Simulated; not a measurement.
CH3BO3, SMILES O=CB(O)O, harmonic frequencies at the relaxed geometry

Program: an electronic-structure code through its Python package.

Contents of `ch3bo3.xyz`:
```text
8

O    -0.23770    0.34690    2.07100
C     0.23490    0.66940    0.99350
B    -0.09690   -0.17800   -0.29560
O     0.64260    0.17390   -1.55650
O    -0.97530   -1.32510   -0.22520
H     0.91750    1.53150    0.93150
H     1.43810   -0.35490   -1.55850
H    -1.83100   -0.92080   -0.41600
```

`freq.py`:
```python
import itertools

import dft as az
from ase import Atoms
from ase.data import atomic_numbers, covalent_radii
from ase.thermochemistry import IdealGasThermo
import numpy as np

system = az.Crystal.molecule_from_extxyz('ch3bo3.xyz')

calculation = system.calculation().basis(gaussian='cc-pVDZ').functional('cam_b3lyp')
symbols = [site.symbol for site in system.cartesian_sites]
start = np.array([site.position_ang for site in system.cartesian_sites], dtype=float)
r = calculation.relax(force_tolerance=0.003).run(threads=1).report
end = np.array(r['positions_ang'])

radius = [covalent_radii[atomic_numbers[s]] for s in symbols]
span = lambda where, i, j: np.linalg.norm(where[i] - where[j])
bonded = [(i, j) for i, j in itertools.combinations(range(len(symbols)), 2) if min(span(start, i, j), span(end, i, j)) < 1.2 * (radius[i] + radius[j])]
print('pair        before    after (A)')
for i, j in bonded:
    print(f'{symbols[i]}{i}-{symbols[j]}{j}'.ljust(10), f'{span(start, i, j):8.4f} {span(end, i, j):8.4f}')
for first, second in list(itertools.combinations(bonded, 2)):
    shared = set(first) & set(second)
    if shared and symbols[(j := shared.pop())] != 'H':
        i, k = sorted((set(first) | set(second)) - {j})
        u, v = end[i] - end[j], end[k] - end[j]
        angle = np.degrees(np.arccos(np.clip(u @ v / np.linalg.norm(u) / np.linalg.norm(v), -1, 1)))
        print(f'final angle {symbols[i]}{i}-{symbols[j]}{j}-{symbols[k]}{k}: {angle:.2f} deg')

minimum = az.Crystal.molecule()
for symbol, place in zip(symbols, end):
    minimum = minimum.atom(symbol, place.tolist())
vibrating = (
    minimum.calculation()
    .basis(gaussian='cc-pVDZ')
    .functional('cam_b3lyp')
    .phonons(temperatures=(298.15, 498.15, 100))
)
vib = vibrating.run(threads=1).report['vibrations']
sums = vib['harmonic_sums']
modes = [m['omega_inv_cm'] for m in sums['modes_at_gamma'] if m['rigid_motion'] == 'no']
print('frequencies (1/cm):', ' '.join(f'{w:.0f}' for w in modes))
print('imaginary modes:', sum(w < 0 for w in modes), ' zero-point energy:', round(sums['zero_point_energy_ev'], 4), 'eV')
gas = IdealGasThermo(vib_energies=[w / 8065.544 for w in modes if w > 0], geometry='linear' if len(modes) == 3 * len(symbols) - 5 else 'nonlinear',
                     atoms=Atoms(symbols, positions=end), symmetrynumber=1, spin=0.0)
print(f'H(298 K) - E = {gas.get_enthalpy(298.15, verbose=False):.4f} eV')
print(f'S(298 K, 1 bar) = {96485.33 * gas.get_entropy(298.15, 1e5, verbose=False):.1f} J/(mol K) with symmetry number 1')

heavier = vibrating.phonons(masses={'H': 2.014102}).run(threads=1).report['vibrations']['harmonic_sums']
print('deuterated (1/cm):', ' '.join(f'{m["omega_inv_cm"]:.0f}' for m in heavier['modes_at_gamma'] if m['rigid_motion'] == 'no'))
print('zero-point energy falls by', round(sums['zero_point_energy_ev'] - heavier['zero_point_energy_ev'], 4), 'eV')
```

```console
$ python freq.py
pair        before    after (A)
O0-C1        1.2200   1.2180
C1-B2        1.5780   1.6023
C1-H5        1.1014   1.1188
B2-O3        1.5035   1.3519
B2-O4        1.4465   1.3516
O3-H6        0.9552   0.9678
O4-H7        0.9654   0.9741
final angle O0-C1-B2: 117.63 deg
final angle O0-C1-H5: 119.63 deg
final angle B2-C1-H5: 122.74 deg
final angle C1-B2-O3: 120.69 deg
final angle C1-B2-O4: 116.06 deg
final angle O3-B2-O4: 123.25 deg
final angle B2-O3-H6: 112.26 deg
final angle B2-O4-H7: 107.61 deg
frequencies (1/cm): 155 215 387 484 560 634 713 806 967 1028 1069 1343 1423 1535 1798 2923 3725 3828
imaginary modes: 0  zero-point energy: 1.4627 eV
H(298 K) - E = 1.6298 eV
S(298 K, 1 bar) = 302.6 J/(mol K) with symmetry number 1
deuterated (1/cm): 140 202 358 384 521 527 543 700 826 848 868 1064 1359 1521 1789 2158 2710 2786
zero-point energy falls by 0.2659 eV
```

Reading the output:
- The frequencies are harmonic and unscaled, in a modest basis. The result belongs to the one conformer reached from this start, and soft torsions count as harmonic oscillators.
- The entropy takes a symmetry number of 1; a symmetric molecule's is lower by R ln(sigma).
- It ran for 4.5 min on 1 thread of Arm Neoverse V1, on a shared host, peak memory 0.3 GiB.
